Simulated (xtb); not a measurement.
**GFN2-xTB run of C4H14BN (SMILES CN->B(C)(C)C)**

We compute a geometry optimisation of C4H14BN. 

Program for the calculation: xtb 6.7.1.

## (1) The molecule

C4H14BN has 20 atoms, charge 0, and is taken as a singlet. As SMILES, `CN->B(C)(C)C`. All atoms were displaced at random from a relaxed shape. The run starts from this shape.

Some bond lengths: B1–N2 1.585 Å, N2–C3 1.394 Å, B1–C9 1.645 Å, B1–C13 1.463 Å, B1–C17 1.675 Å, N2–H4 1.132 Å, N2–H5 1.180 Å, C3–H6 1.063 Å, C3–H7 1.156 Å, C3–H8 1.094 Å, C9–H10 1.136 Å, C9–H11 1.168 Å, C9–H12 1.086 Å, C13–H14 1.122 Å, C13–H15 1.113 Å, C13–H16 1.042 Å. Some angles: B1–N2–C3 123.7°, N2–B1–C9 100.9°, N2–B1–C13 113.2°, N2–B1–C17 105.6°, C9–B1–C13 112.2°, C9–B1–C17 110.4°, C13–B1–C17 113.5°, B1–N2–H4 111.4°, B1–N2–H5 103.1°, C3–N2–H4 113.4°.

## (2) A structure relaxation at GFN2-xTB

Input file detailed.inp:

```
$opt
   engine=lbfgs
$end
```

Input file mol.xyz:

```xyz
20

B     -0.20379000    -0.12892000    -0.46034000
N     -0.05426000    -0.17868000     1.11713000
C      0.41999000     0.88470000     1.88373000
H      0.32347000    -1.18780000     1.46445000
H     -1.17367000    -0.19202000     1.49151000
H      0.43179000     0.77507000     2.94075000
H      1.54905000     0.83926000     1.64139000
H      0.07781000     1.87714000     1.57437000
C      1.37198000    -0.20081000    -0.92591000
H      1.48487000    -0.44981000    -2.02837000
H      2.05567000    -1.01632000    -0.44442000
H      1.86996000     0.73828000    -0.70317000
C     -0.86624000     1.08429000    -0.93938000
H     -1.12052000     1.12422000    -2.03123000
H     -0.39751000     2.04534000    -0.63208000
H     -1.79941000     1.22108000    -0.49666000
C     -1.00382000    -1.53911000    -0.88257000
H     -1.85982000    -1.57152000    -0.45768000
H     -0.37365000    -2.43320000    -0.45897000
H     -1.09246000    -1.72644000    -1.93603000
```

Launch:

```bash
xtb mol.xyz --gfn 2 --opt normal -c 0 --input detailed.inp > xtb.out 2> xtb.err
```

Log:

```text
* xtb version 6.7.1
[...]
          :  # basis functions                  38          :
[...]
          :  # electrons                        38          :
[...]
          :  Hamiltonian                  GFN2-xTB          :
[...]
          :  net charge                          0          :
          :  unpaired electrons                  0          :
[...]
   *** convergence criteria satisfied after 10 iterations ***
[...]
   *** GEOMETRY OPTIMIZATION CONVERGED AFTER 8 CYCLES ***
[...]
   *** convergence criteria satisfied after 3 iterations ***
[...]
         ::                     SUMMARY                     ::
         :::::::::::::::::::::::::::::::::::::::::::::::::::::
         :: total energy             -19.841732766990 Eh    ::
         :: gradient norm              0.000573447869 Eh/a0 ::
         :: HOMO-LUMO gap              9.103544282820 eV    ::
         ::.................................................::
         :: SCC energy               -20.121034867563 Eh    ::
         :: -> isotropic ES            0.047042693307 Eh    ::
         :: -> anisotropic ES          0.010495319118 Eh    ::
         :: -> anisotropic XC          0.012564777382 Eh    ::
         :: -> dispersion             -0.012120171738 Eh    ::
         :: repulsion energy           0.279302100573 Eh    ::
         :: add. restraining           0.000000000000 Eh    ::
         :: total charge               0.000000000000 e     ::
         :::::::::::::::::::::::::::::::::::::::::::::::::::::
[...]
        19        2.0000           -0.3566466              -9.7048 (HOMO)
        20                         -0.0220975              -0.6013 (LUMO)
[...]
     #   Z          covCN         q      C6AA      α(0)
     1   5 B        3.471     0.189    18.433     7.143
     2   7 N        3.422    -0.154    24.323     7.325
     3   6 C        3.681    -0.060    21.871     6.697
     4   1 H        0.860     0.196     1.126     1.662
     5   1 H        0.860     0.196     1.125     1.662
     6   1 H        0.924     0.043     2.403     2.424
     7   1 H        0.925     0.080     1.983     2.202
     8   1 H        0.925     0.080     1.982     2.202
     9   6 C        3.666    -0.187    24.458     7.092
    10   1 H        0.925     0.014     2.819     2.626
    11   1 H        0.924    -0.011     3.251     2.820
    12   1 H        0.925    -0.003     3.104     2.755
    13   6 C        3.666    -0.187    24.459     7.092
    14   1 H        0.925     0.015     2.817     2.625
[...]
     #   Z sym  total        # sym  WBO       # sym  WBO       # sym  WBO
 ---------------------------------------------------------------------------
     1   5 B    3.526 --     9 C    0.961    13 C    0.961    17 C    0.952
                             2 N    0.611
     2   7 N    3.538 --     3 C    1.005     4 H    0.942     5 H    0.942
                             1 B    0.611
     3   6 C    3.960 --     2 N    1.005     6 H    0.983     7 H    0.979
                             8 H    0.979
     4   1 H    0.961 --     2 N    0.942
     5   1 H    0.961 --     2 N    0.942
     6   1 H    0.998 --     3 C    0.983
     7   1 H    0.994 --     3 C    0.979
     8   1 H    0.994 --     3 C    0.979
     9   6 C    3.955 --    11 H    0.988    12 H    0.988    10 H    0.986
                             1 B    0.961
[...]
molecular dipole:
                 x           y           z       tot (Debye)
 q only:        0.085       0.147       1.910
   full:       -0.017      -0.012       2.164       5.500
molecular quadrupole (traceless):
[...]
          | TOTAL ENERGY              -19.841732766990 Eh   |
          | GRADIENT NORM               0.000573447869 Eh/α |
          | HOMO-LUMO GAP               9.103544282820 eV   |
           -------------------------------------------------
[...]
```

Standard error:

```text
normal termination of xtb
```

It also wrote xtbopt.xyz:

```text
20
 energy: -19.841732766990 gnorm: 0.000573447869 xtb: 6.7.1
B           -0.13796064620123       -0.19478930433410       -0.48180312418212
N           -0.15493647240642       -0.20764237492365        1.19272710411981
C            0.52968842943144        0.87745473867217        1.88849020346342
H            0.24876971144025       -1.10358340153832        1.45230829124751
H           -1.14018513379273       -0.22008559930572        1.44239371008262
H            0.44210830892651        0.78574195173873        2.97317588227070
H            1.58109013710672        0.86832054665694        1.61327428257205
H            0.10028101902083        1.82556073610541        1.57490072630060
C            1.42234684412536       -0.22013158548891       -0.92572639163489
H            1.50945452013974       -0.40964393919150       -1.99268023800907
H            1.98855923969302       -1.00806576733114       -0.42640404055447
H            1.93948546846348        0.72029646667511       -0.73954166567023
C           -0.94192374229141        1.14086688119687       -0.93366605311445
H           -1.10831945054448        1.13774283414944       -2.00786518889635
H           -0.40722183248824        2.06374039147110       -0.71107441532925
H           -1.92658657249344        1.21531467840680       -0.46970617031573
C           -0.92770567254975       -1.56766632636044       -0.85505933434453
H           -1.94211431443060       -1.59475352532273       -0.45386573696853
H           -0.41471841426914       -2.45947999387015       -0.49188694282425
H           -1.02066819081641       -1.68445001909383       -1.93147712231456
```

It took 0.47 s on 1 thread of Intel Xeon at 2.50GHz (Skylake/Cascade Lake), shared host.

The path in brief:

```
step  energy from the first frame kept (eV)
   0                                 0.0000
   1                                -1.8236
   2                                -2.1522
   3                                -2.1916
   4                                -2.1972
   5                                -2.1986
   6                                -2.1989
   7                                -2.1990
   8                                -2.1991
   9                                -2.1991
```

After the run. Some bond lengths: B1–N2 1.675 Å, N2–C3 1.460 Å, B1–C9 1.622 Å, B1–C13 1.623 Å, B1–C17 1.627 Å, N2–H4 1.016 Å, N2–H5 1.016 Å, C3–H6 1.092 Å, C3–H7 1.087 Å, C3–H8 1.087 Å, C9–H10 1.087 Å, C9–H11 1.091 Å, C9–H12 1.089 Å, C13–H14 1.087 Å, C13–H15 1.090 Å, C13–H16 1.091 Å. Some angles: B1–N2–C3 117.8°, N2–B1–C9 106.5°, N2–B1–C13 106.2°, N2–B1–C17 102.6°, C9–B1–C13 114.4°, C9–B1–C17 113.0°, C13–B1–C17 113.0°, B1–N2–H4 105.0°, B1–N2–H5 104.8°, C3–N2–H4 110.3°.

## (3) Results

Level: GFN2-xTB.

| quantity | value |
| --- | --- |
| total energy at the end | -19.84173 Eh |
| dipole moment | 5.50 D |
| HOMO energy | -9.70 eV |
| LUMO energy | -0.60 eV |
| HOMO–LUMO gap | 9.10 eV |
| dispersion energy | -31.82 kJ/mol |
| mean polarisability (D4 model) | 77.3 bohr³ |

At the final geometry: Some bond lengths: B1–N2 1.675 Å, N2–C3 1.460 Å, B1–C9 1.622 Å, B1–C13 1.623 Å, B1–C17 1.627 Å, N2–H4 1.016 Å, N2–H5 1.016 Å, C3–H6 1.092 Å, C3–H7 1.087 Å, C3–H8 1.087 Å, C9–H10 1.087 Å, C9–H11 1.091 Å, C9–H12 1.089 Å, C13–H14 1.087 Å, C13–H15 1.090 Å, C13–H16 1.091 Å. Some angles: B1–N2–C3 117.8°, N2–B1–C9 106.5°, N2–B1–C13 106.2°, N2–B1–C17 102.6°, C9–B1–C13 114.4°, C9–B1–C17 113.0°, C13–B1–C17 113.0°, B1–N2–H4 105.0°, B1–N2–H5 104.8°, C3–N2–H4 110.3°. Mulliken charges run from -0.19 on C17 to +0.20 on H5.
